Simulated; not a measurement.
Runs of the program on HfGe. Symmetry: P4/mmm, No. 123, tetragonal system. The conventional cell has a = 3.220 Å, b = 3.220 Å, c = 4.108 Å, α = 90.00°, β = 90.00°, γ = 90.00°. Around Hf (site symmetry 4/mmm) lie 4 Ge at 2.28 Å. Around Ge (site symmetry 4/mmm) lie 4 Hf at 2.28 Å. The cell was built by a generator and needn't be a form met in nature.

```tsv
task	level	spin	cell	k mesh	cutoff (eV)	points for each segment of the path	gap on the mesh (eV)	pressure (GPa)	relaxed volume (Å³/atom)
relaxation of cell and atoms	HSE06	off	relaxed	4 × 4 × 4	420	-	none	0.0	22.88
single point	r2SCAN0	off	as given	4 × 4 × 4	500	-	none	62.0	-
single point	HSE06	SOC, no magnetisation	as given	4 × 4 × 3	420	-	none	61.3	-
band structure	HSEsol	off	as given	4 × 4 × 4	420	4	none	59.3	-
relaxation of cell and atoms	PBE0	off	relaxed	4 × 4 × 4	420	-	none	0.0	(a)
single point	r2SCAN50	off	as given	4 × 4 × 4	500	-	none	62.4	-
single point	PBE0	SOC, no magnetisation	as given	4 × 4 × 3	420	-	none	61.6	-
relaxation of cell and atoms	PBEsol0	off	relaxed	4 × 4 × 4	420	-	none	0.0	22.34
```

Alike in all rows: potentials or basis built-in PAW; smearing fermi-dirac 0.05 eV; the mesh is coarse, so values aren't converged.

Question: Fill in the values left out.

Answer: (a) 28.71.

Caveats: all runs use coarse meshes; the PAW data sets come from PBE, with cores solved anew for the run's functional, which leaves a small shift of forces and pressure; the pressure on the cell as given is tens of GPa (some runs); the thresholds are loose for stress (some runs); the plane-wave basis is chosen anew once the cell has moved, so the energies of steps on either side of that aren't comparable (some runs); spin-orbit coupling is left out, which moves the levels of the heavy elements (some runs); the volume moved by over 15 % (some runs).

A k mesh can miss the band edges, and rows without SOC leave out spin-orbit coupling on Ge, Hf.

A gap of «none» marks a metal or a gap under the smearing width.

Run times: 8 timed runs behind this (inputs of 2 atoms) took 11 s to 3.8 min of wall time each (median 2 min), on 2 threads of AMD EPYC 7R13 (Zen 3) or Intel Xeon Platinum 8175M (Skylake/Cascade Lake), plus one NVIDIA H100 GPU for 7 of the runs. For example: r2SCAN0 single point, 11 s on one NVIDIA H100 GPU, with 2 threads; HSE06 single point with spin-orbit coupling, 74 s on one NVIDIA H100 GPU, with 2 threads; HSEsol band structure, 2.5 min on 2 threads; PBEsol0 cell relaxation, 3.8 min on one NVIDIA H100 GPU, with 2 threads. The times give a sense of scale, and aren't a controlled comparison. The hosts were shared, and the program was a development build.
